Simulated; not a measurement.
# 96-atom supercell of baddeleyite HfO2 with displaced atoms, uniaxial strain +3.5 %

How much do forces and the gap depend on the functional when the atoms are displaced? Levels: PBE and r²SCAN.

Method: density functional theory, PAW datasets, plane waves.

## (1) Starting point

96 atoms (32 Hf, 64 O); a = 10.192 Å, b = 10.353 Å, c = 10.910 Å, α = 90.00°, β = 99.61°, γ = 90.00°. All atoms were shaken off their sites by about 0.10 Å along each axis.

The runs, in order: (2) PBE single point at the single k point (¼, ¼, ¼), on 1 × NVIDIA H100 80GB HBM3 with 4 threads of AMD EPYC 7R13; (3) r²SCAN single point at the single k point (¼, ¼, ¼), on 1 × NVIDIA H100 80GB HBM3 with 4 threads of AMD EPYC 7R13.

## (2) PBE single point

Input file in.yaml:

```yaml
crystal:
  lattice:
    - [10.192033, 0.000000, -0.028122]
    - [0.000000, 10.353053, 0.000000]
    - [-1.791224, 0.000000, 10.762215]
  atoms:
    - { symbol: Hf, position: [0.137089, 0.015753, 0.105811] }
    - { symbol: Hf, position: [0.150782, 0.019043, 0.589613] }
    - { symbol: Hf, position: [0.140240, 0.497631, 0.090246] }
    - { symbol: Hf, position: [0.127556, 0.520181, 0.611679] }
    - { symbol: Hf, position: [0.624672, 0.036045, 0.082746] }
    - { symbol: Hf, position: [0.645985, 0.020430, 0.607549] }
    - { symbol: Hf, position: [0.638733, 0.533088, 0.110560] }
    - { symbol: Hf, position: [0.645553, 0.528891, 0.606651] }
    - { symbol: Hf, position: [0.359453, 0.284620, 0.155218] }
    - { symbol: Hf, position: [0.357519, 0.269847, 0.648424] }
    - { symbol: Hf, position: [0.359552, 0.774761, 0.141061] }
    - { symbol: Hf, position: [0.353157, 0.773525, 0.655219] }
    - { symbol: Hf, position: [0.868480, 0.269240, 0.170103] }
    - { symbol: Hf, position: [0.849846, 0.283824, 0.647723] }
    - { symbol: Hf, position: [0.858855, 0.767135, 0.146758] }
    - { symbol: Hf, position: [0.866511, 0.752376, 0.653909] }
    - { symbol: Hf, position: [0.360407, 0.481662, 0.397914] }
    - { symbol: Hf, position: [0.353382, 0.483039, 0.890252] }
    - { symbol: Hf, position: [0.349631, 0.979557, 0.398761] }
    - { symbol: Hf, position: [0.360468, 0.982636, 0.897455] }
    - { symbol: Hf, position: [0.861272, 0.470049, 0.409045] }
    - { symbol: Hf, position: [0.856517, 0.483939, 0.901417] }
    - { symbol: Hf, position: [0.854024, 0.980239, 0.403470] }
    - { symbol: Hf, position: [0.874208, 0.979614, 0.901527] }
    - { symbol: Hf, position: [0.142090, 0.242524, 0.346513] }
    - { symbol: Hf, position: [0.154549, 0.235551, 0.853487] }
    - { symbol: Hf, position: [0.130589, 0.741162, 0.364193] }
    - { symbol: Hf, position: [0.136997, 0.732961, 0.862835] }
    - { symbol: Hf, position: [0.632437, 0.223765, 0.343936] }
    - { symbol: Hf, position: [0.657051, 0.229862, 0.854861] }
    - { symbol: Hf, position: [0.627467, 0.720732, 0.354856] }
    - { symbol: Hf, position: [0.652176, 0.729216, 0.871053] }
    - { symbol: O, position: [0.031644, 0.177371, 0.182963] }
    - { symbol: O, position: [0.037725, 0.155246, 0.665150] }
    - { symbol: O, position: [0.053422, 0.665458, 0.184526] }
    - { symbol: O, position: [0.032310, 0.664353, 0.669057] }
    - { symbol: O, position: [0.537416, 0.161338, 0.168083] }
    - { symbol: O, position: [0.543472, 0.175142, 0.672873] }
    - { symbol: O, position: [0.543943, 0.668157, 0.174600] }
    - { symbol: O, position: [0.557217, 0.667889, 0.658687] }
    - { symbol: O, position: [0.459789, 0.412380, 0.059217] }
    - { symbol: O, position: [0.464209, 0.426095, 0.577847] }
    - { symbol: O, position: [0.468080, 0.918683, 0.080149] }
    - { symbol: O, position: [0.456094, 0.917884, 0.568085] }
    - { symbol: O, position: [0.959348, 0.394804, 0.086128] }
    - { symbol: O, position: [0.963070, 0.406414, 0.570784] }
    - { symbol: O, position: [0.960367, 0.925589, 0.073366] }
    - { symbol: O, position: [0.978288, 0.916718, 0.587649] }
    - { symbol: O, position: [0.449447, 0.328288, 0.316732] }
    - { symbol: O, position: [0.466759, 0.327017, 0.824716] }
    - { symbol: O, position: [0.462522, 0.825878, 0.341162] }
    - { symbol: O, position: [0.471626, 0.829053, 0.840714] }
    - { symbol: O, position: [0.954327, 0.332459, 0.328703] }
    - { symbol: O, position: [0.950069, 0.332683, 0.830643] }
    - { symbol: O, position: [0.959931, 0.830122, 0.325499] }
    - { symbol: O, position: [0.956481, 0.805830, 0.831675] }
    - { symbol: O, position: [0.054347, 0.071103, 0.401286] }
    - { symbol: O, position: [0.050127, 0.085497, 0.929433] }
    - { symbol: O, position: [0.027199, 0.578535, 0.427078] }
    - { symbol: O, position: [0.017268, 0.576999, 0.922191] }
    - { symbol: O, position: [0.523880, 0.085698, 0.413866] }
    - { symbol: O, position: [0.529323, 0.095326, 0.929362] }
    - { symbol: O, position: [0.529216, 0.584674, 0.420683] }
    - { symbol: O, position: [0.528075, 0.603441, 0.932451] }
    - { symbol: O, position: [0.232561, 0.379827, 0.237414] }
    - { symbol: O, position: [0.234912, 0.384472, 0.748803] }
    - { symbol: O, position: [0.229361, 0.879342, 0.242305] }
    - { symbol: O, position: [0.231855, 0.871863, 0.744723] }
    - { symbol: O, position: [0.738115, 0.380832, 0.230296] }
    - { symbol: O, position: [0.742017, 0.372056, 0.742146] }
    - { symbol: O, position: [0.729036, 0.864574, 0.243162] }
    - { symbol: O, position: [0.721800, 0.882069, 0.740682] }
    - { symbol: O, position: [0.280634, 0.122658, 0.014909] }
    - { symbol: O, position: [0.270099, 0.127065, 0.516146] }
    - { symbol: O, position: [0.283190, 0.627480, 0.012275] }
    - { symbol: O, position: [0.284718, 0.629330, 0.499110] }
    - { symbol: O, position: [0.787913, 0.136143, 0.026226] }
    - { symbol: O, position: [0.756703, 0.127199, 0.514471] }
    - { symbol: O, position: [0.786475, 0.629325, 0.003829] }
    - { symbol: O, position: [0.774440, 0.624464, 0.503288] }
    - { symbol: O, position: [0.263099, 0.125121, 0.259472] }
    - { symbol: O, position: [0.280632, 0.114995, 0.771432] }
    - { symbol: O, position: [0.274648, 0.617595, 0.262931] }
    - { symbol: O, position: [0.260288, 0.612522, 0.771982] }
    - { symbol: O, position: [0.779620, 0.124939, 0.265149] }
    - { symbol: O, position: [0.768018, 0.125797, 0.747613] }
    - { symbol: O, position: [0.778236, 0.631145, 0.276922] }
    - { symbol: O, position: [0.790468, 0.628601, 0.761088] }
    - { symbol: O, position: [0.227791, 0.369212, 0.475241] }
    - { symbol: O, position: [0.225071, 0.371547, 0.980773] }
    - { symbol: O, position: [0.231479, 0.861662, 0.498662] }
    - { symbol: O, position: [0.200960, 0.865772, 0.987849] }
    - { symbol: O, position: [0.730639, 0.368224, 0.480099] }
    - { symbol: O, position: [0.723039, 0.384325, 0.982178] }
    - { symbol: O, position: [0.740766, 0.874861, 0.489635] }
    - { symbol: O, position: [0.717577, 0.862547, 0.991238] }
  symmetry: { detect: false }
kpoints:
  mp_grid: { grid: [1, 1, 1], shift: [0.25, 0.25, 0.25] }
hamiltonian:
  xc: pbe
scf:
  occupations: { method: fermi_dirac, width: 0.01 }
output:
  forces: true
  eigenvalues: true
  populations: true
  eigenstates: { kpoints: [[0.25, 0.25, 0.25]], e_range: [-6.0, 6.0], localisation: true }
```

Run with:

```console
> dft run in.yaml --threads 4 --pin off --max-ram 42750MiB --runs-dir r --events-out ev --progress --plain --backend cuda --devices 0, --max-vram 37GiB
```

Log:

```text
Pseudopotentials: kind: paw
Functional definition: PBE
  parameter kappa = 0.804
  parameter beta = 0.06672455060314922
  exchange = pbe_x(kappa = kappa, mu = beta*pi^2/3)
  correlation = pbe_c(beta = beta)
Crystal: 96 atoms, lattice volume = 1135.093 Å³
Basis set: ecut = 420 eV, 22163 PW (Γ), exchange–correlation on 144×144×150 points (8 copies of the dense FFT grid, shifted against one another)
Bands: 730, of which v1, the nominal top of the filled ones, is band 608 counted from 1 (607 counted from 0)
Symmetry: 1 space group operations
k-points: 1
Non-local potential: Hf, projectors of the file, l = 0: 3, l = 1: 2, l = 2: 2, l = 3: 3
Non-local potential: O, projectors of the file, l = 0: 2, l = 1: 2, l = 2: 1
PAW form: soft (Blöchl's): semilocal exchange-correlation on the pseudo side does not see the compensation charge
PAW one-centre angular grid: Hf, 590 points (default); XC on 64 Gauss nodes
PAW one-centre angular grid: O, 110 points (default); XC on 64 Gauss nodes
Initial density: superposition of atomic densities (neutral atoms: chi_scale 0, normalization atom), corrected by the library's trained network
Initial wavefunctions: pseudopotential atomic-orbital guess
Functional: x = pbe(κ = 0.804, μ = 0.2195149727645171), c = pbe(β = 0.06672455060314922)
SCF iter   1: F=—  HF=-539554.334597 eV  |F-HF|=—  |Δ(HF+E_count)|=         —  Δρ=3.72e-3  dr2=1.31e-1  ethr=1.77e-3  ⟨swp⟩=5.0  Hψ=2165  notcnv=0  defer=103
preconditioner: auto → Resta (q_TF=auto, 2.760 Å⁻¹)  ε∞=5.4  [insulator: Δε(μ)=3.192 eV  Ē_g=17.899 eV  σ=0.010 eV  W_gap=1.00  n_scr=416 (ndim 8)  ℏωp=37.4 eV  f_vac=0.086  D(μ)=0.00/eV (n_scr^D=0)  ε∞_Penn≈5.4]
SCF iter   2: F=—  HF=-539554.326755 eV  |F-HF|=—  |Δ(HF+E_count)|=   7.84e-3  Δρ=1.96e-3  dr2=3.22e-2  ethr=1.08e-5  ⟨swp⟩=2.0  Hψ=1329  notcnv=0  defer=113
SCF iter   3: F=—  HF=-539554.335705 eV  |F-HF|=—  |Δ(HF+E_count)|=   8.95e-3  Δρ=7.84e-4  dr2=7.87e-3  ethr=2.65e-6  ⟨swp⟩=3.0  Hψ=1077  notcnv=0  defer=113
SCF iter   4: F=—  HF=-539554.330222 eV  |F-HF|=—  |Δ(HF+E_count)|=   5.48e-3  Δρ=2.23e-4  dr2=5.89e-4  ethr=6.47e-7  ⟨swp⟩=2.0  Hψ=1217  notcnv=0  defer=113
SCF iter   5: F=—  HF=-539554.330444 eV  |F-HF|=—  |Δ(HF+E_count)|=   2.21e-4  Δρ=1.37e-4  dr2=1.85e-4  ethr=4.84e-8  ⟨swp⟩=2.0  Hψ=1224  notcnv=0  defer=113
SCF iter   6: F=—  HF=-539554.338553 eV  |F-HF|=—  |Δ(HF+E_count)|=   8.11e-3  Δρ=3.53e-5  dr2=1.70e-5  ethr=1.52e-8  ⟨swp⟩=2.0  Hψ=1338  notcnv=0  defer=113
SCF iter   7: F=—  HF=-539554.338296 eV  |F-HF|=—  |Δ(HF+E_count)|=   2.57e-4  Δρ=1.91e-5  dr2=4.42e-6  ethr=1.40e-9  ⟨swp⟩=2.0  Hψ=1225  notcnv=0  defer=113
SCF iter   8: F=—  HF=-539554.338299 eV  |F-HF|=—  |Δ(HF+E_count)|=   2.89e-6  Δρ=1.31e-5  dr2=1.74e-6  ethr=3.63e-10  ⟨swp⟩=2.0  Hψ=1217  notcnv=0  defer=113
SCF iter   9: F=—  HF=-539554.338299 eV  |F-HF|=—  |Δ(HF+E_count)|=   1.36e-8  Δρ=2.82e-6  dr2=1.15e-7  ethr=1.43e-10  ⟨swp⟩=2.0  Hψ=1222  notcnv=0  defer=113
SCF iter  10: F=-539554.338299 eV  HF=-539554.338299 eV  |F-HF|=2.33e-10  |Δ(HF+E_count)|=   8.53e-8  Δρ=1.74e-6  dr2=3.57e-8  ethr=8.22e-12  ⟨swp⟩=10.0  Hψ=2959  notcnv=0
SCF 1 converged in 10 iterations: F = -539554.338299 eV  dr2 = 3.57e-8
NSCF: frozen V_eff on 1 k-points
SCF converged after 10 iterations
Free energy (F): -539554.338299 eV
Harris-Foulkes:  -539554.338299 eV  (|F-HF|=2.33e-10)
Internal energy: -539554.338299 eV  (E = F + TS)
E sigma→0 (E₀):  -539554.338299 eV
Fermi energy:    15.894490 eV
--- Per-component energies (eV) ---
  E_band       = -529.863467
  E_kinetic    = 24740.014290
  E_local      = -201883.263202  (includes V_loc(G=0)·N_el)
  E_nonlocal   = -36692.285773
  E_hartree    = 92289.610879
  E_xc         = -14334.222668
  E_vxc        = -14559.512236  (∫ρ·V_xc dr)
  E_paw        = -231802.401077  (= ΣΔE_a)
  E_vpaw       = 43285.808651  (= ΣTr[D̂ρ^β])
  E_aug_tail   = 0.158597  (compensation charges beyond the density's cutoff)
  E_ewald      = -171871.949345
  E_smearing   = -0.000000  (= −TS)
  E_closure    = -0.000000  (closes the sum)
  Σ components = -539554.338299   (vs F -539554.338299, Δ=0.00e0)
--- Forces (eV/Å), atoms counted from 1 ---
  atom   1  Hf     0.13033335     2.58896588     1.35347173
  atom   2  Hf    -5.03085330    -0.32642220     2.45210548
  atom   3  Hf    -3.01279750     3.86373400     2.46273341
  atom   4  Hf     1.55067800    -0.13621532    -2.70898431
  atom   5  Hf     3.19993028    -2.56275578     4.02098014
  atom   6  Hf    -2.42560358    -1.10908327    -0.61176857
  atom   7  Hf     1.01351400    -3.47025824    -1.67121768
  atom   8  Hf    -0.95952408    -2.15457106    -1.46981911
  atom   9  Hf     2.18544338    -3.70300727    -3.80699643
  atom  10  Hf     3.31066766     0.63147988    -0.22897855
  atom  11  Hf    -0.18745703    -1.44645285     2.37037105
  atom  12  Hf     4.01829963    -1.19831869    -1.58463353
  atom  13  Hf    -2.15890938    -1.55754010    -4.27288760
  atom  14  Hf     3.48590247    -5.17577221    -1.31904785
  atom  15  Hf     0.92996553     0.38961377     2.29803940
  atom  16  Hf    -1.66115855     4.63707817    -3.00493467
  atom  17  Hf    -0.15623063     1.61509018    -0.25928573
  atom  18  Hf     4.28979704    -0.69264518     2.00850951
  atom  19  Hf     2.56803758     0.14731982    -0.99727575
  atom  20  Hf     0.13409769    -1.14138442     0.57898755
  atom  21  Hf     0.24021207     2.77620315    -4.37071150
  atom  22  Hf    -0.81799560    -2.98072256    -0.80715514
  atom  23  Hf     2.37536008    -0.07236886    -1.50529988
  atom  24  Hf    -0.23331247     0.26210436    -1.15521454
  atom  25  Hf    -1.76110583    -2.86207189     0.74572098
  atom  26  Hf    -3.47314961    -2.69352763    -0.97028111
  atom  27  Hf     0.65498444    -3.97550858    -2.29776986
  atom  28  Hf    -0.22983081    -1.87392064    -0.44377631
  atom  29  Hf    -0.05674119    -0.61780993     1.19042482
  atom  30  Hf    -2.18789974     1.68864969     0.32164801
  atom  31  Hf     2.17781433     2.63342962     0.68948244
  atom  32  Hf    -1.40457276     0.32506733    -3.73453549
  atom  33  O      2.97858736    -2.74846790    -1.23243047
  atom  34  O      0.13510586     1.70839180     0.94421201
  atom  35  O     -1.96611420     0.09458915    -1.69148351
  atom  36  O      1.63769468    -0.76231966     0.58435936
  atom  37  O     -1.65469557     2.12776865     1.20786045
  atom  38  O     -1.34957137    -0.29366923    -0.25511946
  atom  39  O     -2.51151698     1.28803686     0.00832851
  atom  40  O     -2.97186904     2.54255963     2.00276849
  atom  41  O      0.74708483     0.41293554     2.04678609
  atom  42  O     -0.15855893    -1.21839606     0.57343551
  atom  43  O     -1.65890239    -0.95954932    -0.56914654
  atom  44  O      0.40616389    -0.27665825     2.07792764
  atom  45  O      3.47416896     3.88677781    -2.06964214
  atom  46  O      1.72887657     0.57497703     2.02334174
  atom  47  O     -0.44687286    -1.13074008     0.48083542
  atom  48  O     -0.59913726    -0.69443612    -0.92526057
  atom  49  O      2.93655644     0.39950143     2.27333398
  atom  50  O     -0.01723906     0.78444303    -0.01917335
  atom  51  O     -0.83183980     0.92904494    -1.48220356
  atom  52  O     -0.72264294     0.72559281    -1.21857554
  atom  53  O      2.98307235    -0.02173934     3.15746071
  atom  54  O      3.56147492    -1.26303948    -0.08364624
  atom  55  O      0.15044778     0.89958418     0.40163427
  atom  56  O     -0.38262049     2.62306416     1.19390685
  atom  57  O     -1.03510882    -0.34390242     1.43865302
  atom  58  O     -1.56469716    -0.33112551    -1.07928548
  atom  59  O      1.73282713     1.04756027     1.31966322
  atom  60  O      4.69211251     1.67444948     1.16331539
  atom  61  O     -0.04969077     0.05091671     0.09883257
  atom  62  O      0.03675474     0.45270746    -2.65392730
  atom  63  O      0.49382600    -1.48047245     0.66193171
  atom  64  O      0.34718447    -1.01627733    -0.11759946
  atom  65  O     -2.57771532     0.93246883    -0.74521981
  atom  66  O     -1.60919090    -1.23096406    -2.10853204
  atom  67  O     -0.42430788     0.12098357    -0.46101716
  atom  68  O     -1.17937541     0.63621233     0.46145473
  atom  69  O     -4.26032556     2.30674910     1.27084110
  atom  70  O     -4.73182979     3.60204544     0.09600981
  atom  71  O     -0.48152942     1.92478344    -0.69574182
  atom  72  O      0.66447771    -0.03862386     0.74589068
  atom  73  O      0.09635733     0.65660462     0.10383993
  atom  74  O      2.91420226     1.94102235    -0.82772619
  atom  75  O     -1.10067933    -0.00675680    -0.22719965
  atom  76  O     -1.64672954     0.44270614     2.92447985
  atom  77  O     -0.73832791    -1.28638175    -3.01790213
  atom  78  O      2.12395040     1.14307109    -1.17185353
  atom  79  O     -1.00483446     0.44770218     2.27624035
  atom  80  O     -0.12350545     0.29110621     2.01379124
  atom  81  O      1.41603281    -0.42943123    -0.07535415
  atom  82  O      0.32398406     1.01758050    -1.32598931
  atom  83  O      1.21330949     0.04821536    -0.53023219
  atom  84  O      0.45111232     1.94070337    -2.00838450
  atom  85  O     -1.08136147    -1.24422177     1.32545917
  atom  86  O      1.69000621    -1.00087280     2.48374990
  atom  87  O      0.67751887    -1.93249324    -2.14082266
  atom  88  O     -1.39869203    -2.36261357     0.83862021
  atom  89  O     -0.68381156     0.50212746     2.43853130
  atom  90  O     -0.69131309     0.04125339     0.75245766
  atom  91  O     -1.05179801     0.71664775    -0.01036043
  atom  92  O      1.80728078     1.08463789     1.21218503
  atom  93  O     -2.53558487    -1.14000904     1.10593200
  atom  94  O     -1.54230256    -0.95478389    -0.20595392
  atom  95  O     -2.27657302    -1.60309728     1.12435841
  atom  96  O      1.13287032     1.94314284     0.84551538
  max |Σ_I F_I| component: 7.13e-5 eV/Å
--- Band table (eV) ---
  k-point 0: bands = [... 596 lower levels ..., "13.4587", "13.5245", "13.5595", "13.6135", "13.6352", "13.6896", "13.7474", "13.7970", "13.8524", "13.9688", "14.1057", "14.2829", "17.5061", "17.6491", "17.7529", "17.8442", "17.9040", "17.9786", "18.0162", "18.0675", "18.0908", "18.2018", "18.2244", "18.2770", ... 110 higher levels ...]
--- Löwdin populations: 96 sites ---
  site symbol       q [e]
     0     Hf     24.5490
     1     Hf     24.6630
     2     Hf     24.5592
     3     Hf     24.5619
     4     Hf     24.6223
     5     Hf     24.5644
     6     Hf     24.5651
     7     Hf     24.6546
     8     Hf     24.6212
     9     Hf     24.5645
    10     Hf     24.5252
    11     Hf     24.5449
    12     Hf     24.6916
    13     Hf     24.6088
    14     Hf     24.5593
    15     Hf     24.5913
    16     Hf     24.6084
    17     Hf     24.6068
    18     Hf     24.5879
    19     Hf     24.5834
    20     Hf     24.6349
    21     Hf     24.6706
    22     Hf     24.5411
    23     Hf     24.5185
    24     Hf     24.5936
    25     Hf     24.5569
    26     Hf     24.5588
    27     Hf     24.5847
    28     Hf     24.5607
    29     Hf     24.5649
    30     Hf     24.5970
    31     Hf     24.6269
    32      O      6.6290
    33      O      6.7224
    34      O      6.7073
    35      O      6.5808
    36      O      6.6095
    37      O      6.6691
    38      O      6.5857
    39      O      6.6181
    40      O      6.6614
    41      O      6.6784
    42      O      6.6287
    43      O      6.6639
    44      O      6.6448
    45      O      6.5964
    46      O      6.6108
    47      O      6.7125
    48      O      6.6159
    49      O      6.6731
    50      O      6.6465
    51      O      6.6722
    52      O      6.6061
    53      O      6.6948
    54      O      6.6169
    55      O      6.6214
    56      O      6.7044
    57      O      6.6384
    58      O      6.6529
    59      O      6.6326
    60      O      6.6556
    61      O      6.5737
    62      O      6.6110
    63      O      6.6520
    64      O      6.6198
    65      O      6.6575
    66      O      6.6687
    67      O      6.6595
    68      O      6.6911
    69      O      6.6085
    70      O      6.7165
    71      O      6.7135
    72      O      6.7032
    73      O      6.6461
    74      O      6.6830
    75      O      6.6933
    76      O      6.7001
    77      O      6.6630
    78      O      6.6457
    79      O      6.6740
    80      O      6.6860
    81      O      6.6519
    82      O      6.7137
    83      O      6.6711
    84      O      6.6846
    85      O      6.6555
    86      O      6.6877
    87      O      6.6534
    88      O      6.6875
    89      O      6.6267
    90      O      6.6366
    91      O      6.6538
    92      O      6.6786
    93      O      6.6922
    94      O      6.6687
    95      O      6.6616
  spilling = 0.002565 (of n_electrons = 1216.000000)
```

It took 6.3 s on 1 × NVIDIA H100 80GB HBM3 with 4 threads of AMD EPYC 7R13, shared host; peak host memory 2.1 GiB.

Spacing of the frontier levels at the single k point (¼, ¼, ¼): 3.22 eV (14.283 to 17.506 eV).

The states next to the gap (eigenstates.tsv), from the top filled level:

| level (eV) | spin | filling | atoms sharing it | main element | its share | largest atom |
| --- | --- | --- | --- | --- | --- | --- |
| -0.31 | both | 2.00 | 11.7 | O | 0.95 | O35 (0.16) |
| -0.18 | both | 2.00 | 4.2 | O | 0.96 | O34 (0.36) |
| 0.00 | both | 2.00 | 4.2 | O | 0.92 | O83 (0.35) |
| 3.22 | both | 0.00 | 24.4 | Hf | 0.61 | Hf24 (0.15) |
| 3.37 | both | 0.00 | 26.8 | Hf | 0.61 | – |
| 3.47 | both | 0.00 | 30.1 | Hf | 0.62 | Hf24 (0.12) |
| 3.56 | both | 0.00 | 34.2 | Hf | 0.61 | Hf24 (0.10) |
| 3.62 | both | 0.00 | 29.6 | Hf | 0.61 | Hf3 (0.10) |

Forces on the displaced atoms, rms: Hf 3.95, O 2.71 eV/Å; the largest is 6.38 eV/Å.

(Part 1 of 2 ends here.)
